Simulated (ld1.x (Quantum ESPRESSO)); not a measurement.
# An RRKJ potential for Cl, from input to tests

Task: generate the file, and judge it by its errors in other configurations, its logarithmic derivatives, its ghosts and its cutoff.

Program: ld1.x (Quantum ESPRESSO) 7.5. Reference atom: PBE, scalar-relativistic, spherical and spin-unpolarised. All values are calculated.

**1. The atom and the settings**

Typed settings, in words:

```
element                 : chlorine (Cl, Z = 17)
type                    : norm-conserving RRKJ (Kleinman–Bylander form)
frozen core             : [Ne]
valence charge          : 7
reference configuration : 3s2 3p5
partial waves           : 3p (bound): rc 1.00 bohr; 3d channel at 0.1 Ry: rc 1.05 bohr; 3s (bound): rc 1.40 bohr
local potential         : the s channel
core correction         : a·sin(br)/r model core inside 1.00 bohr
```

The outer shells as boxes (Hund's rule for the drawing; the calculation is spin-unpolarised):

```
[Ne] core
3s [↑↓]
3p [↑↓][↑↓][↑ ]
```

An earlier all-electron run gives the scale for the radii.

All-electron outer shells of the reference configuration (PBE, scalar-relativistic, ld1.x):

| shell | level (eV) | outermost node (bohr) | outermost maximum (bohr) |
| --- | --- | --- | --- |
| 2s | -252.70 | 0.12 | 0.36 |
| 2p | -191.63 | – | 0.30 |
| 3s | -20.69 | 0.55 | 1.29 |
| 3p | -8.59 | 0.53 | 1.43 |

**2. Generating the potential**

Contents of Cl.in:

```
 &input
   title='Cl', zed=17., rel=1, dft='PBE', iswitch=3,
   config='[Ne] 3s2 3p5 3d-2',
   nld=3, rlderiv=1.55, eminld=-4.0, emaxld=5.0, deld=0.02
 /
 &inputp
   pseudotype=2, tm=.false., lloc=0,
   nlcc=.true., rcore=1.00,
   file_pseudopw='Cl.UPF', file_wfcaegen='ae.wfc', file_wfcncgen='nc.wfc', file_beta='beta', file_chi='chi'
 /
3
3P  2  1   5.00   0.00  1.00  1.00  0.0
3D  3  2  -2.00   0.10  1.05  1.05  0.0
3S  1  0   2.00   0.00  1.40  1.40  0.0
 &test
   configts(1)='3s2 3p5'
 /
```

Started as:

```console
$ ld1.x < Cl.in > Cl.out
```

Output in Cl.out (without the banner and most projector matrices):

```text
     Program LD1 v.7.5
     --------------------------- All-electron run ----------------------------

     Cl
     scalar relativistic calculation

     atomic number is 17.00
     dft =PBE   lsd =0 sic =0 latt =0  beta=0.20 tr2=1.0E-14
     Exchange-correlation= PBE
                           (   1   4   3   4   0   0   0)
     mesh =1157 r(mesh) = 101.16842 a.u. xmin = -7.00 dx = 0.01250
     1 Ry =  13.60569312 eV, c = 137.03599908

     n l     nl                  e(Ry)          e(Ha)          e(eV)
     1 0     1S 1( 2.00)      -202.2174      -101.1087     -2751.3077
     2 0     2S 1( 2.00)       -18.5729        -9.2865      -252.6974
     2 1     2P 1( 6.00)       -14.0845        -7.0423      -191.6299
     3 0     3S 1( 2.00)        -1.5208        -0.7604       -20.6920
     3 1     3P 1( 5.00)        -0.6317        -0.3159        -8.5952

     final scf error:  8.4E-15 reached in  29 iterations

     Etot =    -922.868208 Ry,    -461.434104 Ha,  -12556.261628 eV

     Ekin =     927.016870 Ry,     463.508435 Ha,   12612.707055 eV
     Encl =   -2200.751035 Ry,   -1100.375518 Ha,  -29942.743228 eV
     Eh   =     407.011500 Ry,     203.505750 Ha,    5537.673572 eV
     Exc  =     -56.145543 Ry,     -28.072771 Ha,    -763.899028 eV

     normalization and overlap integrals

     s(1S/1S) =  1.000000  <r> =   0.0910  <r2> =    0.0111  r(max) =   0.0596
     s(2S/2S) =  1.000000  <r> =   0.4442  <r2> =    0.2345  r(max) =   0.3603
     s(2P/2P) =  1.000000  <r> =   0.4069  <r2> =    0.2064  r(max) =   0.3025
     s(3S/3S) =  1.000000  <r> =   1.5356  <r2> =    2.7455  r(max) =   1.2895
     s(3P/3P) =  1.000000  <r> =   1.8437  <r2> =    4.1034  r(max) =   1.4252

     ------------------------ End of All-electron run ------------------------

     --------------------- Generating NC pseudopotential ---------------------

      Generating local pot.: lloc=0, matching radius rcloc =   1.4000

      Computing core charge for nlcc:

       r > 1.00 : true rho core
       r < 1.00 : rho core = a sin(br)/r    a=   1.83  b=   2.77

      Integrated core pseudo-charge :   0.80

      Wfc   3P  rcut= 0.992  Estimated cut-off energy=      171.26 Ry
      This function has    0 nodes for 0 < r <    0.992

      Wfc   3D  rcut= 1.043  Estimated cut-off energy=      207.08 Ry
      This function has    0 nodes for 0 < r <    1.043

     ------------------- End of pseudopotential generation -------------------

     [... the all-electron block is printed once more ...]


     Computing logarithmic derivative in   1.54582
     Computing logarithmic derivative in   1.54582
     Computing the partial wave expansion
       no projector for channel:   0
     R is outside the sphere for l=    1 j= 0.00
     R is outside the sphere for l=    2 j= 0.00

     ---------------------- Testing the pseudopotential ----------------------

     Cl
     scalar relativistic calculation

     atomic number is 17.00   valence charge is  7.00
     dft =PBE   lsd =0 sic =0 latt =0  beta=0.20 tr2=1.0E-14
     mesh =1157 r(mesh) = 101.16842 xmin = -7.00 dx = 0.01250

     n l     nl             e AE (Ry)        e PS (Ry)    De AE-PS (Ry)
     1 0     3S   1( 2.00)       -1.52083       -1.52085        0.00002
     2 1     3P   1( 5.00)       -0.63174       -0.63174        0.00001

     eps = 3.4E-15  iter = 23

     Etot =    -922.868208 Ry,    -461.434104 Ha,  -12556.261628 eV
     Etotps =   -30.764284 Ry,     -15.382142 Ha,    -418.569413 eV

     Ekin =      11.441871 Ry,       5.720936 Ha,     155.674587 eV
     Encl =     -58.475944 Ry,     -29.237972 Ha,    -795.605746 eV
     Ehrt =      25.307675 Ry,      12.653837 Ha,     344.328457 eV
     Ecxc =      -6.736860 Ry,      -3.368430 Ha,     -91.659650 eV
     (Ecc =      -0.787722 Ry,      -0.393861 Ha,     -10.717506 eV)
     Epseu=      -2.301027 Ry,      -1.150513 Ha,     -31.307061 eV

     ---------------------- End of pseudopotential test ----------------------
```

Wall time 1.6 s (1 thread of Neoverse-V1, shared host). (Generation and the later configuration tests together.)

Partial waves on a coarse radial grid (AE all-electron, PS pseudo):

```
r (bohr)    3p AE   3p PS
   0.070  -0.1210  0.0140
   0.140  -0.2748  0.0523
   0.210  -0.3525  0.1052
   0.280  -0.3496  0.1608
   0.350  -0.2871  0.2090
   0.420  -0.1876  0.2450
   0.490  -0.0695  0.2709
   0.560   0.0542  0.2939
   0.630   0.1749  0.3227
   0.700   0.2873  0.3641
   0.770   0.3883  0.4198
   0.840   0.4769  0.4856
   0.910   0.5527  0.5538
   0.980   0.6162  0.6162
   1.050   0.6674  0.6674
   1.120   0.7075  0.7075
   1.190   0.7372  0.7372
   1.260   0.7578  0.7578
   1.330   0.7703  0.7703
   1.400   0.7759  0.7759
   1.470   0.7756  0.7756
   1.540   0.7702  0.7702
   1.610   0.7607  0.7607
   1.680   0.7477  0.7477
   1.750   0.7320  0.7320
   1.820   0.7142  0.7142
```

**3. Transferability test**

Contents of Cl.test.in:

```
 &input
   title='Cl', zed=17., rel=1, dft='PBE', iswitch=2,
   config='[Ne] 3s2 3p5 3d-2'
 /
 &test
   file_pseudo='Cl.UPF', nconf=8,
   configts(1)='3s2 3p5',
   configts(2)='3s2 3p4',
   configts(3)='3s2 3p3',
   configts(4)='3s2 3p2',
   configts(5)='3s2 3p1',
   configts(6)='3s2 3p5.3',
   configts(7)='3s2 3p4.5',
   configts(8)='3s1 3p6'
 /
```

Started as:

```console
$ ld1.x < Cl.test.in > Cl.test.out
```

Cl.test.out, the pseudopotential blocks:

```text
     ---------------------- Testing the pseudopotential ----------------------

     Cl
     scalar relativistic calculation

     atomic number is 17.00   valence charge is  7.00
     dft =PBE   lsd =0 sic =0 latt =0  beta=0.20 tr2=1.0E-14
     mesh =1157 r(mesh) = 101.16842 xmin = -7.00 dx = 0.01250

     n l     nl             e AE (Ry)        e PS (Ry)    De AE-PS (Ry)
     1 0     3S   1( 2.00)       -1.52083       -1.52085        0.00002
     2 1     3P   1( 5.00)       -0.63174       -0.63174        0.00001

     eps = 8.6E-15  iter =  8

     Etot =    -922.868208 Ry,    -461.434104 Ha,  -12556.261628 eV
     Etotps =   -30.764285 Ry,     -15.382142 Ha,    -418.569414 eV

     Ekin =      11.441871 Ry,       5.720936 Ha,     155.674589 eV
     Encl =     -58.475944 Ry,     -29.237972 Ha,    -795.605750 eV
     Ehrt =      25.307675 Ry,      12.653838 Ha,     344.328460 eV
     Ecxc =      -6.736860 Ry,      -3.368430 Ha,     -91.659651 eV
     (Ecc =      -0.787722 Ry,      -0.393861 Ha,     -10.717506 eV)
     Epseu=      -2.301027 Ry,      -1.150513 Ha,     -31.307063 eV

     ---------------------- End of pseudopotential test ----------------------

     ---------------------- Testing the pseudopotential ----------------------

     Cl
     [...]
     n l     nl             e AE (Ry)        e PS (Ry)    De AE-PS (Ry)
     1 0     3S   1( 2.00)       -2.35887       -2.35795       -0.00092
     2 1     3P   1( 4.00)       -1.42777       -1.42698       -0.00079

     eps = 6.9E-16  iter =  9

     Etot =    -921.848393 Ry,    -460.924196 Ha,  -12542.386341 eV
     Etotps =   -29.744710 Ry,     -14.872355 Ha,    -404.697395 eV
     dEtot_ae =       1.019815 Ry
     dEtot_ps =       1.019575 Ry,   Delta E=       0.000240 Ry

     [...]
     ---------------------- End of pseudopotential test ----------------------

     ---------------------- Testing the pseudopotential ----------------------

     Cl
     [...]
     n l     nl             e AE (Ry)        e PS (Ry)    De AE-PS (Ry)
     1 0     3S   1( 2.00)       -3.30131       -3.29862       -0.00269
     2 1     3P   1( 3.00)       -2.32879       -2.32639       -0.00239

     eps = 8.9E-15  iter = 11

     Etot =    -919.978069 Ry,    -459.989035 Ha,  -12516.939290 eV
     Etotps =   -27.875769 Ry,     -13.937885 Ha,    -379.269160 eV
     dEtot_ae =       2.890138 Ry
     dEtot_ps =       2.888515 Ry,   Delta E=       0.001623 Ry

     [...]
     ---------------------- End of pseudopotential test ----------------------

     ---------------------- Testing the pseudopotential ----------------------

     Cl
     [...]
     n l     nl             e AE (Ry)        e PS (Ry)    De AE-PS (Ry)
     1 0     3S   1( 2.00)       -4.32741       -4.32231       -0.00510  !
     2 1     3P   1( 2.00)       -3.31582       -3.31119       -0.00463

     eps = 8.2E-15  iter =  9

     Etot =    -917.162526 Ry,    -458.581263 Ha,  -12478.631870 eV
     Etotps =   -25.063504 Ry,     -12.531752 Ha,    -341.006350 eV
     dEtot_ae =       5.705682 Ry
     dEtot_ps =       5.700780 Ry,   Delta E=       0.004902 Ry

     [...]
     ---------------------- End of pseudopotential test ----------------------

     ---------------------- Testing the pseudopotential ----------------------

     Cl
     [...]
     n l     nl             e AE (Ry)        e PS (Ry)    De AE-PS (Ry)
     1 0     3S   1( 2.00)       -5.42254       -5.41487       -0.00767  !
     2 1     3P   1( 1.00)       -4.37518       -4.36826       -0.00693  !

     eps = 3.3E-15  iter = 11

     Etot =    -913.322754 Ry,    -456.661377 Ha,  -12426.389116 eV
     Etotps =   -21.229287 Ry,     -10.614644 Ha,    -288.839171 eV
     dEtot_ae =       9.545454 Ry
     dEtot_ps =       9.534997 Ry,   Delta E=       0.010457 Ry

     [...]
     ---------------------- End of pseudopotential test ----------------------

     ---------------------- Testing the pseudopotential ----------------------

     Cl
     [...]
     n l     nl             e AE (Ry)        e PS (Ry)    De AE-PS (Ry)
     1 0     3S   1( 2.00)       -1.29508       -1.29522        0.00015
     2 1     3P   1( 5.30)       -0.41816       -0.41826        0.00010

     eps = 4.3E-15  iter =  8

     Etot =    -923.025344 Ry,    -461.512672 Ha,  -12558.399577 eV
     Etotps =   -30.921453 Ry,     -15.460726 Ha,    -420.707798 eV
     dEtot_ae =      -0.157136 Ry
     dEtot_ps =      -0.157168 Ry,   Delta E=       0.000032 Ry

     [...]
     ---------------------- End of pseudopotential test ----------------------

     ---------------------- Testing the pseudopotential ----------------------

     Cl
     [...]
     n l     nl             e AE (Ry)        e PS (Ry)    De AE-PS (Ry)
     1 0     3S   1( 2.00)       -1.92498       -1.92463       -0.00035
     2 1     3P   1( 4.50)       -1.01498       -1.01469       -0.00029

     eps = 8.9E-15  iter =  8

     Etot =    -922.457888 Ry,    -461.228944 Ha,  -12550.678939 eV
     Etotps =   -30.353992 Ry,     -15.176996 Ha,    -412.987101 eV
     dEtot_ae =       0.410320 Ry
     dEtot_ps =       0.410292 Ry,   Delta E=       0.000028 Ry

     [...]
     ---------------------- End of pseudopotential test ----------------------

     ---------------------- Testing the pseudopotential ----------------------

     Cl
     [...]
     n l     nl             e AE (Ry)        e PS (Ry)    De AE-PS (Ry)
     1 0     3S   1( 1.00)       -1.56901       -1.56852       -0.00049
     2 1     3P   1( 6.00)       -0.67170       -0.67156       -0.00014

     eps = 9.8E-16  iter =  8

     Etot =    -921.974959 Ry,    -460.987479 Ha,  -12544.108353 eV
     Etotps =   -29.871180 Ry,     -14.935590 Ha,    -406.418108 eV
     dEtot_ae =       0.893249 Ry
     dEtot_ps =       0.893105 Ry,   Delta E=       0.000145 Ry

     [...]
     ---------------------- End of pseudopotential test ----------------------
```

Excitation and ionisation energies from 3s2 3p5, with the error of the potential. The frozen-core shift comes from a second all-electron run, not shown, with the core orbitals held at their reference shape; it is that run's ΔE less the relaxed one.

| valence configuration | charge | ΔE all-electron (eV) | error AE − PS (meV) | frozen-core shift (meV) |
| --- | --- | --- | --- | --- |
| 3s2 3p4 | +1 | 13.875 | +3.3 | +1.2 |
| 3s2 3p3 | +2 | 39.322 | +22 | +8.2 |
| 3s2 3p2 | +3 | 77.630 | +67 | +32 |
| 3s2 3p1 | +4 | 129.873 | +142 | +90 |
| 3s2 3p5.3 | -0.3 | -2.138 | +0.4 | 0.0 |
| 3s2 3p4.5 | +0.5 | 5.583 | +0.4 | +0.3 |
| 3s1 3p6 | 0 | 12.153 | +2.0 | +0.2 |

**4. Logarithmic derivatives**

Taken from the files of the generation run. The phase is arctan(r·u′/u) with u = r·R, unwrapped, with energies in Ry. A pole is an energy at which the radial function vanishes at the test radius. The pseudo phase is shifted by a multiple of π to meet the all-electron one at the reference energy. Levels narrower than the energy grid can be missing from the poles. The last column is the largest difference on the grid between −1 and +1 Ry.

```tsv
channel	radius (bohr)	reference (Ry)	poles AE	poles PS	window around the reference with phases within 0.05 rad (Ry)	largest difference near zero (rad)
s	1.55	-1.52	2.80	2.59	the whole range	0.006
p	1.55	-0.63	4.07	3.74	the whole range	0.006
d	1.55	0.10	4.94	none	the whole range	0.001
```

Phases (rad) along the scan:

| E (Ry) | p AE | p PS | s AE | s PS |
| --- | --- | --- | --- | --- |
| -4.00 | 1.138 | 1.134 | 0.973 | 0.968 |
| -3.52 | 1.089 | 1.086 | 0.855 | 0.850 |
| -3.04 | 1.025 | 1.021 | 0.672 | 0.668 |
| -2.56 | 0.934 | 0.930 | 0.378 | 0.375 |
| -2.08 | 0.800 | 0.797 | -0.058 | -0.060 |
| -1.60 | 0.591 | 0.588 | -0.533 | -0.533 |
| -1.12 | 0.259 | 0.257 | -0.886 | -0.887 |
| -0.64 | -0.200 | -0.200 | -1.108 | -1.110 |
| -0.16 | -0.643 | -0.644 | -1.249 | -1.252 |
| 0.32 | -0.953 | -0.957 | -1.344 | -1.348 |
| 0.80 | -1.148 | -1.154 | -1.412 | -1.418 |
| 1.28 | -1.274 | -1.282 | -1.464 | -1.471 |
| 1.76 | -1.362 | -1.371 | -1.504 | -1.513 |
| 2.24 | -1.425 | -1.437 | -1.538 | -1.548 |
| 2.72 | -1.475 | -1.489 | -1.567 | -1.579 |
| 3.20 | -1.514 | -1.531 | -1.592 | -1.606 |
| 3.68 | -1.547 | -1.567 | -1.615 | -1.632 |
| 4.16 | -1.576 | -1.599 | -1.636 | -1.657 |
| 4.64 | -1.601 | -1.629 | -1.656 | -1.682 |

**5. Plane-wave convergence, by spherical Bessel functions**

This step uses the generator's waves and projectors in a separate script. Basis: spherical Bessel functions vanishing at 20 bohr, q² up to the cutoff; potential fixed at the reference.

All-electron valence levels (Ry): 3p -0.6317, 3s -1.5208. The lowest levels of each channel (Ry) by cutoff; the last column sums, over occupied levels, occupation times the distance from the level at 400 Ry. A positive value at high cutoff is not a bound level.

```
cutoff (Ry)     p #1    d #1     s #1    f #1  Σ f·Δε (mRy)
          8  -0.5213  0.0748  -1.3153  0.1192         963.3
         21  -0.5524  0.0747  -1.5030  0.1192         432.8
         45  -0.5571  0.0746  -1.5155  0.1192         384.1
         70  -0.5875  0.0746  -1.5205  0.1192         222.1
        120  -0.6306  0.0745  -1.5208  0.1192           6.0
        180  -0.6316  0.0745  -1.5208  0.1192           0.8
        230  -0.6318  0.0745  -1.5209  0.1192           0.1
        400  -0.6318  0.0745  -1.5209  0.1192           0.0
```

The sum stays within 10 mRy from 120 Ry and within 1 mRy from 180 Ry. The sum leaves out empty levels, which can need more. Ghost test: no level below the all-electron spectrum of its channel (p, d, s, f tested).

**6. Summary of results**

| quantity | value |
| --- | --- |
| cutoffs for 10 and 1 mRy, occupied levels | 120 Ry and 180 Ry |
| bound ghosts | none found |
| largest test error (AE − PS) | +142 meV, for 3s2 3p1 |
| largest phase difference near zero energy, channels read | 0.006 rad |

**Reading.** By total energies transferability is fair for so large an energy: the largest error is 142 meV on 129.9 eV, for 3s2 3p1. That test lies far up in energy; among those under 40 eV, nearer to bonding, the largest error is 22 meV. It counts as hard, with 120 Ry needed at the looser tolerance. The slowest occupied level is 3p: taken alone it needs 140 Ry to come within 1 mRy, against 70 Ry for 3s. No bound ghost shows below the valence levels. Near zero energy the phases of the channels with partial waves agree within 0.006 rad.
